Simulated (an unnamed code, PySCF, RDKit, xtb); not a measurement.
# Isomers of C4H7FO3Si, a sample narrowed down, part 2 of 2

Which of a sample of isomers of C4H7FO3Si is the most stable in the gas at 298.15 K, and what are its properties? The sample is small against all isomers, and the most stable one of this formula need not be in it.

xtb, the unnamed code and PySCF; isolated molecules. The steps go on from the part before.

## (11) c111c at CCSD(T)/def2-SVP

The input, input.yaml:

```yaml
crystal:
  periodic: [false, false, false]
  atoms:
    - {symbol: C, position_ang: [0.426005, 0.228042, 1.452751]}
    - {symbol: C, position_ang: [0.742757, 1.325019, 0.468119]}
    - {symbol: C, position_ang: [-0.588784, 0.594312, -1.534448]}
    - {symbol: C, position_ang: [0.835903, 0.784183, -0.978117]}
    - {symbol: F, position_ang: [1.544145, -0.406568, -1.047319]}
    - {symbol: O, position_ang: [-0.487874, -0.571947, 1.338548]}
    - {symbol: O, position_ang: [1.258051, 0.242365, 2.521775]}
    - {symbol: O, position_ang: [-1.359791, 1.739346, -1.170953]}
    - {symbol: Si, position_ang: [-0.807710, 2.450772, 0.264342]}
    - {symbol: H, position_ang: [0.944150, -0.484441, 3.104335]}
    - {symbol: H, position_ang: [1.661537, 1.861939, 0.767242]}
    - {symbol: H, position_ang: [-1.767373, 2.324855, 1.409321]}
    - {symbol: H, position_ang: [-0.463527, 3.894664, 0.040086]}
    - {symbol: H, position_ang: [-0.575009, 0.506633, -2.640432]}
    - {symbol: H, position_ang: [-1.014664, -0.336119, -1.099837]}
    - {symbol: H, position_ang: [1.379570, 1.536591, -1.593890]}
basis:
  gaussian: {orbitals: def2-SVP}
correlation: {method: ccsd_t, frozen_orbitals: {C: 1, F: 1, Si: 5, O: 1, H: 0}}
```

The run is started by

```console
$ dft run input.yaml --threads 4 --pin off --max-ram 7830MiB --events-out events.jsonl --progress --plain --runs-dir runs
```

Standard output, shortened:

```text
Warning: RAYON_NUM_THREADS=4 ignored (pool sized by the plan → 4); use --threads N
Functional definition: HF
  name "HF"
[...]
1629 factors; integrals over basis functions are off by at most 1.1e-3 eV
[...]
mean field -20900.76358728 eV, -768.0888947863 hartree, gradient 7.7e-7 eV, S^2 0.000000; 0 other end points of the search recorded, 0 dependent functions left out
13 core orbitals not correlated: weight in the atoms' cores, before any rotation towards them, 1.000 or more for the frozen orbitals, at most 0.000 for the correlated occupied ones
reference -20900.76358728 eV, -768.0888947863 hartree; 26, 26 occupied and 126, 126 virtual orbitals, 1629 factors
second order -37.01941204 eV of doubles, -0.00000000 eV of singles
cycle   1  -37.29104717 eV  change   -2.7e-1 eV  update   1.5e-1
[...]
cycle   9  -38.51083614 eV  change   -2.6e-5 eV  update   3.8e-5
perturbative correction -1.16230806 eV, -0.0427140333 hartree
Total energy: -20940.43673148 eV, -769.5468559442 hartree
```

Wall time 86 s (4 threads of Arm Neoverse V1, shared host); peak memory 2 GiB.

For c641d the log finds that unrestricted Hartree-Fock orbitals lie lower, a sign to watch the closed-shell reference there.

## (12) Putting it together

Energies in kcal/mol from c017a; G adds the thermal terms to the CCSD(T)/def2-SVP + MP2/def2-TZVPP - MP2/def2-SVP energy. The columns left of the relaxed level are at the tight-binding geometries.

```tsv
label	SMILES	spin	GFN2-xTB	HF/STO-3G	r2SCAN-D4/def2-SVP	PBE-D3(BJ)/def2-SVP	HF/def2-SVP	MP2/def2-SVP	CCSD(T)/def2-SVP + MP2/def2-TZVPP - MP2/def2-SVP	G	share at equilibrium	T1
c017a	CC[C@@H]1O[Si@@H](F)OC1=O	singlet	0.0	0.0	0.0	0.0	0.0	0.0	0.0	0.0	100.0 %	0.014
c641d	CC(=O)/C(F)=C/O[SiH2]O	singlet	63.7	77.5	69.5	65.7	69.3	75.3	74.9	68.1	< 0.1 %	0.016
c111c	O=C(O)[C@@H]1[SiH2]OC[C@@H]1F	singlet	70.7	45.7	69.3	65.5	72.0	73.9	78.0	76.0	< 0.1 %	0.014
```

Lowest found: c017a, `CC[C@@H]1O[Si@@H](F)OC1=O`, a singlet. Bond lengths: C1–C2 1.528 Å, C2–C3 1.531 Å, C3–C4 1.548 Å, C3–O6 1.438 Å, C4–O7 1.380 Å, C4–O8 1.203 Å, F5–Si9 1.622 Å, O6–Si9 1.667 Å, O7–Si9 1.701 Å, C1–H10 1.107 Å, C1–H11 1.110 Å, C1–H12 1.108 Å, C2–H13 1.110 Å, C2–H14 1.110 Å, C3–H15 1.113 Å, Si9–H16 1.480 Å. Some angles: C1–C2–C3 113.6°, C2–C3–C4 111.3°, C2–C3–O6 111.3°, C4–C3–O6 109.4°, C3–C4–O7 111.5°, C3–C4–O8 125.3°, O7–C4–O8 123.2°, C3–O6–Si9 110.6°, C4–O7–Si9 110.8°, F5–Si9–O6 112.5°.

```xyz
16

C     1.0088    0.8051    1.0476
C    -0.0684   -0.1207    1.6099
C    -1.3610   -0.1254    0.7895
C    -2.0415    1.2646    0.8062
F    -3.0326    0.0211   -2.4447
O    -1.1150   -0.5205   -0.5714
O    -2.2687    1.7311   -0.4721
O    -2.3348    1.8830    1.7960
Si   -1.7532    0.5971   -1.6308
H     1.9268    0.7665    1.6658
H     0.6694    1.8619    1.0281
H     1.2867    0.5114    0.0156
H    -0.3491    0.1814    2.6403
H     0.3031   -1.1647    1.6651
H    -2.0837   -0.8399    1.2445
H    -0.8048    1.1469   -2.6256
```

## (13) Density, orbitals and dipole (PBE0/def2-SVPD)

The input, input.yaml:

```yaml
crystal:
  periodic: [false, false, false]
  atoms:
    - {symbol: C, position_ang: [1.008787, 0.805074, 1.047627]}
    - {symbol: C, position_ang: [-0.068358, -0.120690, 1.609897]}
    - {symbol: C, position_ang: [-1.360989, -0.125413, 0.789533]}
    - {symbol: C, position_ang: [-2.041494, 1.264580, 0.806228]}
    - {symbol: F, position_ang: [-3.032554, 0.021145, -2.444694]}
    - {symbol: O, position_ang: [-1.115023, -0.520507, -0.571424]}
    - {symbol: O, position_ang: [-2.268667, 1.731133, -0.472101]}
    - {symbol: O, position_ang: [-2.334822, 1.883007, 1.796006]}
    - {symbol: Si, position_ang: [-1.753214, 0.597102, -1.630829]}
    - {symbol: H, position_ang: [1.926757, 0.766542, 1.665846]}
    - {symbol: H, position_ang: [0.669362, 1.861878, 1.028126]}
    - {symbol: H, position_ang: [1.286747, 0.511379, 0.015596]}
    - {symbol: H, position_ang: [-0.349054, 0.181389, 2.640313]}
    - {symbol: H, position_ang: [0.303065, -1.164716, 1.665104]}
    - {symbol: H, position_ang: [-2.083685, -0.839878, 1.244495]}
    - {symbol: H, position_ang: [-0.804800, 1.146920, -2.625554]}
basis:
  gaussian: {orbitals: def2-SVPD}
magnetization: {spin_polarized: false}
hamiltonian: {xc: pbe0}
output: {forces: true, orbitals: {seedname: orbitals}}
```

The run is started by

```console
$ dft run input.yaml --threads 4 --pin off --max-ram 7830MiB --events-out events.jsonl --progress --plain --runs-dir runs
```

Standard output, shortened:

```text
Warning: RAYON_NUM_THREADS=4 ignored (pool sized by the plan → 4); use --threads N
Functional definition: PBE0
  name "PBE0"
[...]
2109 factors; their error is unknown
[...]
mean field -20973.09047059 eV, -770.7468587227 hartree, gradient 1.4e-5 eV, S^2 0.000000; 0 other end points of the search recorded, 0 dependent functions left out
[...]
reference -20973.09051558 eV, -770.7468603763 hartree; 39, 39 occupied and 213, 213 virtual orbitals, 2109 factors
Total energy: -20973.09051558 eV, -770.7468603763 hartree
Atom 0 at     1.008787     0.805074     1.047627 Å, force     0.085829     0.086338    -0.067350 eV/Å
Atom 1 at    -0.068358    -0.120690     1.609897 Å, force    -0.023963    -0.057137     0.089483 eV/Å
Atom 2 at    -1.360989    -0.125413     0.789533 Å, force    -0.037610    -0.096747    -0.003575 eV/Å
Atom 3 at    -2.041494     1.264580     0.806228 Å, force    -0.186672     0.521117     0.095331 eV/Å
[...]
Atom 6 at    -2.268667     1.731133    -0.472101 Å, force     0.251473    -0.584146     0.515389 eV/Å
Atom 7 at    -2.334822     1.883007     1.796006 Å, force     0.265677    -0.623258    -1.024677 eV/Å
Atom 8 at    -1.753214     0.597102    -1.630829 Å, force    -0.016183    -0.051738     0.232485 eV/Å
Atom 9 at     1.926757     0.766542     1.665846 Å, force    -0.281237    -0.006280    -0.163873 eV/Å
Atom 10 at     0.669362     1.861878     1.028126 Å, force     0.089746    -0.305335     0.019573 eV/Å
Atom 11 at     1.286747     0.511379     0.015596 Å, force    -0.076662     0.078861     0.300771 eV/Å
Atom 12 at    -0.349054     0.181389     2.640313 Å, force     0.100679    -0.091297    -0.291587 eV/Å
Atom 13 at     0.303065    -1.164716     1.665104 Å, force    -0.116719     0.307517    -0.036015 eV/Å
Atom 14 at    -2.083685    -0.839878     1.244495 Å, force     0.221855     0.233216    -0.178782 eV/Å
Atom 15 at    -0.804800     1.146920    -2.625554 Å, force    -0.156696    -0.076764     0.149114 eV/Å
Dipole moment:     0.517234    -0.304893    -0.153742 e Å
```

It took 11 s on 4 threads of Arm Neoverse V1, shared host; peak memory 1 GiB.

## (14) Electronic excitations (TD-PBE0/def2-SVPD)

An in-house driver calls PySCF's response routines at TD-PBE0/def2-SVPD; it has no typed input.

Standard output:

```text
coarse grid: 14656 points
cycle   1  E = -770.3658452654  dE =  1.252e+00  |g| = 1.169e+00  |ddm| = 6.388e+00
cycle   2  E = -769.7771020154  dE =  5.887e-01  |g| = 2.132e+00  |ddm| = 5.071e+00
cycle   3  E = -770.6083305435  dE = -8.312e-01  |g| = 3.133e-01  |ddm| = 3.201e+00
cycle   4  E = -770.6259272134  dE = -1.760e-02  |g| = 1.039e-01  |ddm| = 4.361e-01
cycle   5  E = -770.6277585314  dE = -1.831e-03  |g| = 2.598e-02  |ddm| = 1.267e-01
cycle   6  E = -770.6279087484  dE = -1.502e-04  |g| = 6.883e-03  |ddm| = 4.446e-02
cycle   7  E = -770.6279171484  dE = -8.400e-06  |g| = 2.324e-03  |ddm| = 1.204e-02
final grid: 139592 points
cycle   8  E = -770.7468604721  dE = -1.334e-05  |g| = 1.480e-02  |ddm| = 1.409e-01
cycle   9  E = -770.7467770124  dE =  8.346e-05  |g| = 2.581e-02  |ddm| = 5.181e-02
cycle  10  E = -770.7469009025  dE = -1.239e-04  |g| = 2.538e-03  |ddm| = 3.311e-02
cycle  11  E = -770.7469021596  dE = -1.257e-06  |g| = 4.167e-04  |ddm| = 2.990e-03
cycle  12  E = -770.7469021900  dE = -3.038e-08  |g| = 1.431e-04  |ddm| = 7.996e-04
cycle  13  E = -770.7469021945  dE = -4.516e-09  |g| = 2.981e-05  |ddm| = 2.475e-04
cycle  14  E = -770.7469021947  dE = -1.612e-10  |g| = 1.323e-05  |ddm| = 8.432e-05
converged SCF energy = -770.7469021947

Static polarisability (au): isotropic 76.867, principal 68.049 74.371 88.181

Singlet excitations
state   eV       nm        f      main configurations
  1   5.5717    222.5   0.00091   H->L 0.95
  2   7.2811    170.3   0.02841   H-1->L 0.95
  3   7.5651    163.9   0.01440   H->L+1 0.93
  4   7.7534    159.9   0.00285   H->L+2 0.82
  5   7.9105    156.7   0.00575   H-2->L 0.53, H-4->L 0.17, H-3->L 0.13
  6   8.0135    154.7   0.01012   H-1->L+1 0.91
  7   8.0180    154.6   0.00032   H->L+3 0.90
  8   8.3267    148.9   0.04702   H-3->L 0.61, H-1->L+2 0.10, H-4->L 0.10

Triplet excitations (Tamm-Dancoff, eV): 5.0057 5.9250 7.1897
```

The roots found:

```tsv
excited state	energy (eV)	strength
1	5.572	0.0009
2	7.281	0.0284
3	7.565	0.0144
4	7.753	0.0029
5	7.910	0.0057
6	8.014	0.0101
7	8.018	0.0003
8	8.327	0.0470
```

## (15) NMR shieldings (GIAO PBE0/pcSseg-1)

An in-house driver calls PySCF's response routines at GIAO PBE0/pcSseg-1; it has no typed input.

Standard output:

```text
coarse grid: 14656 points
cycle   1  E = -770.7432930313  dE =  1.323e+00  |g| = 1.234e+00  |ddm| = 3.662e+00
cycle   2  E = -770.1474536764  dE =  5.958e-01  |g| = 2.205e+00  |ddm| = 2.193e+00
cycle   3  E = -770.9970419397  dE = -8.496e-01  |g| = 3.355e-01  |ddm| = 1.558e+00
cycle   4  E = -771.0164702667  dE = -1.943e-02  |g| = 1.077e-01  |ddm| = 2.734e-01
cycle   5  E = -771.0182854841  dE = -1.815e-03  |g| = 2.754e-02  |ddm| = 7.358e-02
cycle   6  E = -771.0184450772  dE = -1.596e-04  |g| = 7.792e-03  |ddm| = 2.453e-02
cycle   7  E = -771.0184553576  dE = -1.028e-05  |g| = 2.551e-03  |ddm| = 5.728e-03
cycle   8  E = -771.0184564651  dE = -1.107e-06  |g| = 5.754e-04  |ddm| = 2.095e-03
final grid: 139592 points
cycle   9  E = -771.1081887418  dE = -1.566e-05  |g| = 1.467e-02  |ddm| = 2.424e-02
cycle  10  E = -771.1081198940  dE =  6.885e-05  |g| = 2.446e-02  |ddm| = 2.394e-02
cycle  11  E = -771.1082265164  dE = -1.066e-04  |g| = 2.525e-03  |ddm| = 1.525e-02
cycle  12  E = -771.1082277094  dE = -1.193e-06  |g| = 4.323e-04  |ddm| = 1.753e-03
cycle  13  E = -771.1082277379  dE = -2.859e-08  |g| = 1.698e-04  |ddm| = 3.801e-04
cycle  14  E = -771.1082277440  dE = -6.017e-09  |g| = 2.650e-05  |ddm| = 1.288e-04
cycle  15  E = -771.1082277441  dE = -1.055e-10  |g| = 1.267e-05  |ddm| = 2.815e-05
converged SCF energy = -771.1082277441

GIAO shielding tensors (ppm)
atom      isotropic    diamagn.    paramagn.     s11        s22        s33       span
  0 C      174.543     249.759     -75.216    164.292    174.556    184.780     20.488
  1 C      154.163     247.485     -93.322    142.813    151.824    167.850     25.037
  2 C      102.440     247.720    -145.280     78.454     98.115    130.751     52.297
  3 C        4.444     254.384    -249.940   -100.808     52.660     61.482    162.290
  4 F      296.531     466.542    -170.011    231.802    267.475    390.315    158.513
  5 O      245.957     399.849    -153.892    187.898    239.069    310.905    123.007
  6 O       80.653     399.112    -318.459    -96.702    123.419    215.241    311.943
  7 O     -126.699     398.462    -525.161   -432.947   -259.329    312.178    745.125
  8 Si     385.637     878.741    -493.104    361.788    386.458    408.664     46.877
  9 H       30.042      29.072       0.970     25.360     26.947     37.819     12.459
 10 H       30.465      31.103      -0.638     26.024     29.774     35.598      9.574
 11 H       29.965      32.248      -2.283     25.119     29.877     34.900      9.782
 12 H       29.100      30.079      -0.979     25.098     27.063     35.139     10.041
 13 H       29.176      30.515      -1.339     24.877     27.492     35.158     10.281
 14 H       26.507      28.888      -2.381     22.350     26.547     30.623      8.273
 15 H       26.116      29.273      -3.157     22.073     24.062     32.213     10.140
```

Isotropic shieldings, averaged over atoms that the bond graph makes equivalent (absolute, not shifts):

```tsv
atoms	shielding (ppm)
C1	174.5
C2	154.2
C3	102.4
C4	4.4
F5	296.5
O6	246.0
O7	80.7
O8	-126.7
Si9	385.6
H10, H11, H12	30.16
H13, H14	29.14
H15	26.51
H16	26.12
```

## (16) The cation at the same geometry (PBE0/def2-SVPD)

Edit input.yaml of step 13 so:

```diff
@@ -1 +1,3 @@
+basis:
+  gaussian: {orbitals: def2-SVPD}
 crystal:
@@ -19,6 +21,4 @@
     - {symbol: H, position_ang: [-0.804800, 1.146920, -2.625554]}
-basis:
-  gaussian: {orbitals: def2-SVPD}
-magnetization: {spin_polarized: false}
-hamiltonian: {xc: pbe0}
-output: {forces: true, orbitals: {seedname: orbitals}}
+total_charge: 1
+magnetization: {spin_polarized: true, initial_magnetization: 1}
+hamiltonian: {xc: {name: PBE0}}
```

The run is started by

```console
$ dft run input.yaml --threads 4 --pin off --max-ram 7830MiB --events-out events.jsonl --progress --plain --runs-dir runs
```

Standard output:

```text
Warning: RAYON_NUM_THREADS=4 ignored (pool sized by the plan → 4); use --threads N
[... 2 set-up lines as earlier in the session ...]
  parameter a = 0.25
  parameter kappa = 0.804
  parameter beta = 0.06672455060314922
  exchange = (1 - a)*pbe_x(kappa = kappa, mu = beta*pi^2/3) + a*exact_x
  correlation = pbe_c(beta = beta)
2109 factors; their error is unknown
mean field evaluation 1: about -20940.0732 eV, gradient 7.0e1 eV
mean field evaluation 2: about -20862.6559 eV, gradient 1.4e2 eV
mean field evaluation 4: about -20958.5240 eV, gradient 3.0e1 eV
mean field evaluation 8: about -20962.4550 eV, gradient 8.0e-1 eV
mean field evaluation 16: about -20962.5102 eV, gradient 3.6e-2 eV
mean field evaluation 32: about -20962.5103 eV, gradient 2.2e-5 eV
mean field -20962.51028736 eV, -770.3580441609 hartree, gradient 9.4e-6 eV, S^2 0.757371; 7 other end points of the search recorded, 0 dependent functions left out
reference -20962.51033334 eV, -770.3580458505 hartree; 39, 38 occupied and 213, 214 virtual orbitals, 2109 factors
Total energy: -20962.51033334 eV, -770.3580458505 hartree
```

It took 38 s on 4 threads of Arm Neoverse V1, shared host; peak memory 1.3 GiB.

Difference from the parent: 10.58 eV.

## (17) The anion at the same geometry (PBE0/def2-SVPD)

The input, input.yaml:

```yaml
crystal:
  periodic: [false, false, false]
  atoms:
    - symbol: C
      position_ang: [1.008787, 0.805074, 1.047627]
    - symbol: C
      position_ang: [-0.068358, -0.120690, 1.609897]
    - symbol: C
      position_ang: [-1.360989, -0.125413, 0.789533]
    - symbol: C
      position_ang: [-2.041494, 1.264580, 0.806228]
    - symbol: F
      position_ang: [-3.032554, 0.021145, -2.444694]
    - symbol: O
      position_ang: [-1.115023, -0.520507, -0.571424]
    - symbol: O
      position_ang: [-2.268667, 1.731133, -0.472101]
    - symbol: O
      position_ang: [-2.334822, 1.883007, 1.796006]
    - symbol: Si
      position_ang: [-1.753214, 0.597102, -1.630829]
    - symbol: H
      position_ang: [1.926757, 0.766542, 1.665846]
    - symbol: H
      position_ang: [0.669362, 1.861878, 1.028126]
    - symbol: H
      position_ang: [1.286747, 0.511379, 0.015596]
    - symbol: H
      position_ang: [-0.349054, 0.181389, 2.640313]
    - symbol: H
      position_ang: [0.303065, -1.164716, 1.665104]
    - symbol: H
      position_ang: [-2.083685, -0.839878, 1.244495]
    - symbol: H
      position_ang: [-0.804800, 1.146920, -2.625554]
basis:
  gaussian: {orbitals: def2-SVPD}
total_charge: -1
magnetization: {spin_polarized: true, initial_magnetization: 1}
hamiltonian: {xc: {name: PBE0}}
scf: {lower_state_search: off}
```

The run is started by

```console
$ dft run input.yaml --threads 4 --pin off --max-ram 7830MiB --events-out events.jsonl --progress --plain --runs-dir runs
```

Standard output, shortened:

```text
Warning: RAYON_NUM_THREADS=4 ignored (pool sized by the plan → 4); use --threads N
[... 2 set-up lines as earlier in the session ...]
[...]
2109 factors; their error is unknown
[...]
mean field -20972.08221838 eV, -770.7098061377 hartree, gradient 1.2e-6 eV, S^2 0.752657; 0 other end points of the search recorded, 0 dependent functions left out
reference -20972.08226636 eV, -770.7098079007 hartree; 40, 39 occupied and 212, 213 virtual orbitals, 2109 factors
Total energy: -20972.08226636 eV, -770.7098079007 hartree
Checks for a lower state left out: stability, starts, cluster_reference, orbital_swaps, neighbouring_geometries, increment
```

It took 14 s on 4 threads of Arm Neoverse V1, shared host; peak memory 1.1 GiB.

Parent less the species with the added electron: -1.01 eV. The extra electron isn't bound at this geometry, so the number measures the basis, not the molecule.

## (18) The triplet at the same geometry (PBE0/def2-SVPD)

The input, input.yaml:

```yaml
crystal:
  periodic: [false, false, false]
  atoms:
    - {symbol: C, position_ang: [1.008787, 0.805074, 1.047627]}
    - {symbol: C, position_ang: [-0.068358, -0.120690, 1.609897]}
    - {symbol: C, position_ang: [-1.360989, -0.125413, 0.789533]}
    - {symbol: C, position_ang: [-2.041494, 1.264580, 0.806228]}
    - {symbol: F, position_ang: [-3.032554, 0.021145, -2.444694]}
    - {symbol: O, position_ang: [-1.115023, -0.520507, -0.571424]}
    - {symbol: O, position_ang: [-2.268667, 1.731133, -0.472101]}
    - {symbol: O, position_ang: [-2.334822, 1.883007, 1.796006]}
    - {symbol: Si, position_ang: [-1.753214, 0.597102, -1.630829]}
    - {symbol: H, position_ang: [1.926757, 0.766542, 1.665846]}
    - {symbol: H, position_ang: [0.669362, 1.861878, 1.028126]}
    - {symbol: H, position_ang: [1.286747, 0.511379, 0.015596]}
    - {symbol: H, position_ang: [-0.349054, 0.181389, 2.640313]}
    - {symbol: H, position_ang: [0.303065, -1.164716, 1.665104]}
    - {symbol: H, position_ang: [-2.083685, -0.839878, 1.244495]}
    - {symbol: H, position_ang: [-0.804800, 1.146920, -2.625554]}
basis:
  gaussian: {orbitals: def2-SVPD}
total_charge: 0
magnetization: {spin_polarized: true, initial_magnetization: 2}
hamiltonian: {xc: {name: PBE0}}
```

The run is started by

```console
$ dft run input.yaml --threads 4 --pin off --max-ram 7830MiB --events-out events.jsonl --progress --plain --runs-dir runs
```

Standard output, shortened:

```text
Warning: RAYON_NUM_THREADS=4 ignored (pool sized by the plan → 4); use --threads N
[... 7 set-up lines as earlier in the session ...]
2109 factors; their error is unknown
mean field evaluation 1: about -20957.1484 eV, gradient 5.1e1 eV
mean field evaluation 2: about -20938.5757 eV, gradient 8.2e1 eV
mean field evaluation 4: about -20967.6564 eV, gradient 9.2e0 eV
mean field evaluation 8: about -20968.0596 eV, gradient 5.0e-1 eV
mean field evaluation 16: about -20968.1182 eV, gradient 1.7e-2 eV
mean field evaluation 32: about -20967.5288 eV, gradient 4.5e0 eV
mean field -20968.11819693 eV, -770.5641310362 hartree, gradient 1.7e-5 eV, S^2 2.007480; 2 other end points of the search recorded, 0 dependent functions left out
reference -20968.11824370 eV, -770.5641327548 hartree; 40, 38 occupied and 212, 214 virtual orbitals, 2109 factors
Total energy: -20968.11824370 eV, -770.5641327548 hartree
```

It took 21 s on 4 threads of Arm Neoverse V1, shared host; peak memory 1.3 GiB.

It lies 4.97 eV above the singlet.

## (19) What came out

This closing draws on all 2 parts.

| quantity | value |
| --- | --- |
| lowest structure found | CC[C@@H]1O[Si@@H](F)OC1=O, singlet |
| next finalist | CC(=O)/C(F)=C/O[SiH2]O, singlet, 68.1 kcal/mol higher in G |
| share at equilibrium, among the finalists | 100.0 % |
| funnel | 37 starts, 35 minima at GFN2-xTB, 7 screening runs, 3 relaxed, 3 ranked |
| dipole moment (PBE0/def2-SVPD) | 2.98 D |
| HOMO energy (PBE0/def2-SVPD) | -8.51 eV |
| LUMO energy (PBE0/def2-SVPD) | -0.70 eV |
| HOMO–LUMO gap (PBE0/def2-SVPD) | 7.81 eV |
| lowest excitation (TD-PBE0/def2-SVPD) | 5.57 eV (f = 0.001) |
| strongest of the states computed, same level | 8.33 eV (f = 0.047) |
| lowest triplet excitation, same level, Tamm-Dancoff | 5.01 eV |
| vertical ionisation energy | 10.58 eV |
| vertical electron affinity | -1.01 eV (unbound: the value depends on the basis) |
| vertical triplet less singlet | +4.97 eV |

What this shows: The search ends on `CC[C@@H]1O[Si@@H](F)OC1=O`. Among the finalists first place is clear (68.1 kcal/mol); structures outside the list aren't covered. GFN2-xTB, HF/STO-3G, r2SCAN-D4/def2-SVP, PBE-D3(BJ)/def2-SVP, HF/def2-SVP and MP2/def2-SVP already put its bonding pattern lowest among the structures in one piece. The search is not exhaustive (a finite list of starts, one conformer a finalist), so a lower isomer can't be ruled out. Only 11 drawn patterns were tried, so whole families of isomers are missing, and the result ranks this sample alone. The lowest isomer need not be the one that is made and kept in a bottle, which depends on barriers.
